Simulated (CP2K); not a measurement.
# CH6BNO2 (SMILES OBNCO): B3LYP/6-31G(d) (spherical functions)

Aim: the energy change on altering one bond length of CH6BNO2 at B3LYP/6-31G* (spherical functions), from 2 runs. 

Program for the calculation: CP2K 2026.2.

4 further runs of the same task are left out: 4 set aside as unsound or not needed.

**1. Starting point**

CH6BNO2 has 11 atoms, charge 0, and is taken as a singlet. As SMILES, `OBNCO`. Geometry: relaxed at PBE0-D4/def2-TZVP. This is a higher conformer, about 10 kJ/mol above the lowest found by a separate search.

Bond lengths: O1–B2 1.362 Å, B2–N3 1.416 Å, N3–C4 1.423 Å, C4–O5 1.424 Å, O1–H6 0.965 Å, B2–H7 1.197 Å, N3–H8 1.004 Å, C4–H9 1.100 Å, C4–H10 1.096 Å, O5–H11 0.962 Å. Some angles: O1–B2–N3 121.8°, B2–N3–C4 124.5°, N3–C4–O5 109.1°, O1–B2–H7 118.8°, N3–B2–H7 119.3°, B2–O1–H6 111.4°, B2–N3–H8 119.6°, C4–N3–H8 115.8°, N3–C4–H9 110.6°, N3–C4–H10 109.5°.

**2. The energy at B3LYP/6-31G(d) (spherical functions)**

The input, molecule.xyz:

```xyz
11

O     -0.365300     1.867300     0.524000
B     -0.151000     0.776300     1.310700
N      0.041300    -0.514500     0.761600
C     -0.074500    -0.827100    -0.621300
O      0.833500    -0.016400    -1.360600
H     -0.145900     1.684700    -0.397300
H     -0.135500     0.915900     2.499600
H      0.344000    -1.265700     1.354800
H     -1.095800    -0.629000    -0.978300
H      0.142100    -1.890000    -0.774600
H      0.672700    -0.158500    -2.298200
```

The input, qs.inp:

```
&GLOBAL
 PROJECT_NAME qs
 RUN_TYPE ENERGY
 PRINT_LEVEL MEDIUM
&END GLOBAL
&FORCE_EVAL
 METHOD QUICKSTEP
 &DFT
  BASIS_SET_FILE_NAME ./6_31gs.basis
  POTENTIAL_FILE_NAME POTENTIAL
  &QS
   METHOD GAPW
   EPS_DEFAULT 1.0E-10
  &END QS
  &MGRID
   CUTOFF 280
   REL_CUTOFF 50
   NGRIDS 4
  &END MGRID
  &POISSON
   PERIODIC NONE
   POISSON_SOLVER MULTIPOLE
  &END POISSON
  &SCF
   SCF_GUESS ATOMIC
   EPS_SCF 1.0E-07
   MAX_SCF 80
   ADDED_MOS 5
   &DIAGONALIZATION
    ALGORITHM STANDARD
   &END DIAGONALIZATION
   &MIXING
    METHOD DIRECT_P_MIXING
    ALPHA 0.4
   &END MIXING
  &END SCF
  &XC
   &XC_FUNCTIONAL
    &HYB_GGA_XC_B3LYP
    &END HYB_GGA_XC_B3LYP
   &END XC_FUNCTIONAL
   ! exact exchange
   &HF
    FRACTION 0.2
    &SCREENING
     EPS_SCHWARZ 1.0E-10
    &END SCREENING
    &MEMORY
     MAX_MEMORY 1050
    &END MEMORY
   &END HF
  &END XC
  ! extra output
  &PRINT
   &MOMENTS
    PERIODIC F
    REFERENCE COM
    MAX_MOMENT 1
   &END MOMENTS
   &MO ON
    ENERGIES T
    OCCUPATION_NUMBERS T
    NDIGITS 6
    &EACH
     QS_SCF 0
    &END EACH
    ADD_LAST NUMERIC
   &END MO
   &LOWDIN ON
   &END LOWDIN
   &HIRSHFELD OFF
   &END HIRSHFELD
  &END PRINT
 &END DFT
 &SUBSYS
  ! box in angstrom
  &CELL
   ABC 8.9 10.8 11.8
   PERIODIC NONE
  &END CELL
  &TOPOLOGY
   COORD_FILE_NAME molecule.xyz
   COORD_FILE_FORMAT XYZ
   &CENTER_COORDINATES
   &END CENTER_COORDINATES
  &END TOPOLOGY
  &KIND O
   BASIS_SET 6-31Gs
   POTENTIAL ALL
   LEBEDEV_GRID 194
   RADIAL_GRID 100
  &END KIND
  &KIND B
   BASIS_SET 6-31Gs
   POTENTIAL ALL
   LEBEDEV_GRID 194
   RADIAL_GRID 100
  &END KIND
  &KIND N
   BASIS_SET 6-31Gs
   POTENTIAL ALL
   LEBEDEV_GRID 194
   RADIAL_GRID 100
  &END KIND
  &KIND C
   BASIS_SET 6-31Gs
   POTENTIAL ALL
   LEBEDEV_GRID 194
   RADIAL_GRID 100
  &END KIND
  &KIND H
   BASIS_SET 6-31Gs
   POTENTIAL ALL
   LEBEDEV_GRID 194
   RADIAL_GRID 100
  &END KIND
 &END SUBSYS
&END FORCE_EVAL
```

The run is started by

```console
OMP_NUM_THREADS=1 cp2k.psmp qs.inp > qs.out
```

Output:

```text
CP2K| version string:                                       CP2K version 2026.2
[...]
 GLOBAL| Method name                                                        CP2K
[...]
 GLOBAL| Run type                                                         ENERGY
[...]
 DFT| Spin restricted Kohn-Sham (RKS) calculation                            RKS
 DFT| Multiplicity                                                             1
[...]
 DFT| Charge                                                                   0
[...]
 FUNCTIONAL| HYB_GGA_XC_B3LYP:
[...]
 QS| Method:                                                                GAPW
[...]
 QS| Density cutoff [a.u.]:                                                140.0
[...]
 QS| Relative density cutoff [a.u.]:                                        25.0
[...]
                             - Atoms:                                         11
[...]
                             - Spherical basis functions:                     82
[...]
 Number of electrons:                                                         40
[...]
     1 P_Mix/Diag. 0.40E+00    4.3     0.82250782      -272.7013928993 -2.73E+02
[...]
    15 DIIS/Diag.  0.86E-07    1.2     9.2089E-09      -271.8280789803  4.55E-13
  *** SCF run converged in    15 steps ***
[...]
  Overlap energy of the core charge distribution:               0.00001446612787
  Self energy of the core charge distribution:               -247.44774537999612
  Core Hamiltonian energy:                                    -30.46611376953472
  Hartree energy:                                              80.40069809395528
  Exchange-correlation energy:                                -12.29166882568099
  Hartree-Fock Exchange energy:                                -6.88210361122146
[...]
                     Mulliken Population Analysis
 #  Atom  Element  Kind  Atomic population                           Net charge
       1     O        1          8.583238                             -0.583238
       2     B        2          4.652397                              0.347603
       3     N        3          7.541785                             -0.541785
       4     C        4          5.922084                              0.077916
       5     O        1          8.624404                             -0.624404
       6     H        5          0.591572                              0.408428
       7     H        5          1.067397                             -0.067397
       8     H        5          0.678335                              0.321665
       9     H        5          0.868117                              0.131883
      10     H        5          0.870625                              0.129375
      11     H        5          0.600045                              0.399955
 # Total charge                             40.000000                  0.000000
[...]
  Dipole moment [Debye]
    X= -0.2308788E+00 Y= -0.3064657E+01 Z= -0.2530572E+01  Total=      3.9811081
 ENERGY| Total FORCE_EVAL ( QS ) energy [hartree]           -271.828078980314672
[...]
```

Wall time 22 s (1 thread of Arm Neoverse V2, shared host); peak memory 0.65 GiB.

**3. The distorted shape, same level**

The input, molecule.xyz:

```xyz
11

O     -0.307397     2.023607     1.215481
B     -0.093097     0.932607     2.002181
N      0.099203    -0.358193     1.453081
C     -0.074500    -0.827100    -0.621300
O      0.833500    -0.016400    -1.360600
H     -0.087997     1.841007     0.294181
H     -0.077597     1.072207     3.191081
H      0.401903    -1.109393     2.046281
H     -1.095800    -0.629000    -0.978300
H      0.142100    -1.890000    -0.774600
H      0.672700    -0.158500    -2.298200
```

The input, job.inp:

```
&GLOBAL
   PROJECT_NAME job
   RUN_TYPE ENERGY
   PRINT_LEVEL MEDIUM
&END GLOBAL

&FORCE_EVAL
   METHOD QUICKSTEP
   &DFT
      BASIS_SET_FILE_NAME ./6_31gs.basis
      POTENTIAL_FILE_NAME POTENTIAL
      CHARGE 0
      MULTIPLICITY 1
      ! Quickstep
      &QS
         METHOD GAPW
         EPS_DEFAULT 1.0E-10
      &END QS
      &MGRID
         CUTOFF 280
         REL_CUTOFF 50
         NGRIDS 4
      &END MGRID
      &POISSON
         PERIODIC NONE
         POISSON_SOLVER MULTIPOLE
      &END POISSON
      ! SCF settings
      &SCF
         SCF_GUESS ATOMIC
         EPS_SCF 1.0E-07
         MAX_SCF 100
         ADDED_MOS 10
         &DIAGONALIZATION
            ALGORITHM STANDARD
         &END DIAGONALIZATION
         &MIXING
            METHOD DIRECT_P_MIXING
            ALPHA 0.4
         &END MIXING
      &END SCF
      ! functional
      &XC
         &XC_FUNCTIONAL
            &HYB_GGA_XC_B3LYP
            &END HYB_GGA_XC_B3LYP
         &END XC_FUNCTIONAL
         ! exact exchange
         &HF
            FRACTION 0.2
            &SCREENING
               EPS_SCHWARZ 1.0E-10
               SCREEN_ON_INITIAL_P F
            &END SCREENING
            &INTERACTION_POTENTIAL
               POTENTIAL_TYPE COULOMB
            &END INTERACTION_POTENTIAL
            &MEMORY
               MAX_MEMORY 1050
            &END MEMORY
         &END HF
      &END XC
      ! extra output
      &PRINT
         &MOMENTS
            PERIODIC F
            REFERENCE COM
            MAX_MOMENT 1
         &END MOMENTS
         &MO ON
            ENERGIES T
            OCCUPATION_NUMBERS T
            NDIGITS 6
            &EACH
               QS_SCF 0
            &END EACH
            ADD_LAST NUMERIC
         &END MO
         &LOWDIN ON
         &END LOWDIN
         &HIRSHFELD OFF
         &END HIRSHFELD
      &END PRINT
   &END DFT
   ! atoms, cell and kinds
   &SUBSYS
      ! box in angstrom
      &CELL
         ABC [angstrom] 8.9 10.9 12.5
         PERIODIC NONE
      &END CELL
      &TOPOLOGY
         COORD_FILE_NAME molecule.xyz
         COORD_FILE_FORMAT XYZ
         &CENTER_COORDINATES
         &END CENTER_COORDINATES
      &END TOPOLOGY
      &KIND O
         BASIS_SET 6-31Gs
         POTENTIAL ALL
         LEBEDEV_GRID 194
         RADIAL_GRID 100
      &END KIND
      &KIND B
         BASIS_SET 6-31Gs
         POTENTIAL ALL
         LEBEDEV_GRID 194
         RADIAL_GRID 100
      &END KIND
      &KIND N
         BASIS_SET 6-31Gs
         POTENTIAL ALL
         LEBEDEV_GRID 194
         RADIAL_GRID 100
      &END KIND
      &KIND C
         BASIS_SET 6-31Gs
         POTENTIAL ALL
         LEBEDEV_GRID 194
         RADIAL_GRID 100
      &END KIND
      &KIND H
         BASIS_SET 6-31Gs
         POTENTIAL ALL
         LEBEDEV_GRID 194
         RADIAL_GRID 100
      &END KIND
   &END SUBSYS
&END FORCE_EVAL
```

The run is started by

```console
OMP_NUM_THREADS=1 cp2k.psmp -i job.inp -o job.out
```

Output (excerpt; [...] marks lines left out):

```text
CP2K| version string:                                       CP2K version 2026.2
[...]
 GLOBAL| Method name                                                        CP2K
[...]
 GLOBAL| Run type                                                         ENERGY
[...]
 DFT| Spin restricted Kohn-Sham (RKS) calculation                            RKS
 DFT| Multiplicity                                                             1
[...]
 DFT| Charge                                                                   0
[...]
 FUNCTIONAL| HYB_GGA_XC_B3LYP:
[...]
 QS| Method:                                                                GAPW
[...]
 QS| Density cutoff [a.u.]:                                                140.0
[...]
 QS| Relative density cutoff [a.u.]:                                        25.0
[...]
                             - Atoms:                                         11
[...]
                             - Spherical basis functions:                     82
[...]
 Number of electrons:                                                         40
[...]
     1 P_Mix/Diag. 0.40E+00    4.2     0.81967927      -272.2202919196 -2.72E+02
[...]
    16 DIIS/Diag.  0.10E-06    1.2     0.00000003      -271.7194643449  1.71E-13
  *** SCF run converged in    16 steps ***
[...]
  Overlap energy of the core charge distribution:               0.00001441957020
  Self energy of the core charge distribution:               -247.44774537999612
  Core Hamiltonian energy:                                    -31.02373257592306
  Hartree energy:                                              80.94679776745048
  Exchange-correlation energy:                                -12.14109090479962
  Hartree-Fock Exchange energy:                                -6.83450658221113
[...]
                     Mulliken Population Analysis
 #  Atom  Element  Kind  Atomic population                           Net charge
       1     O        1          8.577585                             -0.577585
       2     B        2          4.669804                              0.330196
       3     N        3          7.576013                             -0.576013
       4     C        4          5.971041                              0.028959
[...]
  Dipole moment [Debye]
    X= -0.3269790E+00 Y= -0.3280028E+01 Z= -0.3898589E+01  Total=      5.1053397
 ENERGY| Total FORCE_EVAL ( QS ) energy [hartree]           -271.719464344884500
[...]
```

Run time: 24 s. Hardware: 1 thread of Arm Neoverse V2, shared host; peak memory 0.67 GiB.

**4. Results**

Level: B3LYP/6-31G* (spherical functions).

| quantity | value |
| --- | --- |
| first shape: total energy | -271.82808 Eh |
| first shape: dipole moment | 3.98 D |
| first shape: HOMO energy | -6.96 eV |
| first shape: LUMO energy | 1.23 eV |
| first shape: HOMO–LUMO gap | 8.19 eV |
| distorted shape: total energy | -271.71946 Eh |
| distorted shape: dipole moment | 5.11 D |
| distorted shape: HOMO energy | -6.49 eV |
| distorted shape: LUMO energy | -1.82 eV |
| distorted shape: HOMO–LUMO gap | 4.67 eV |
| energy change with the N3–C4 bond stretched from 1.423 to 2.134 Å | 2.956 eV |

With the N3–C4 bond stretched from 1.423 to 2.134 Å the energy rises by 2.96 eV (68 kcal/mol). The first shape isn't relaxed at this level, so the change isn't measured from a minimum.
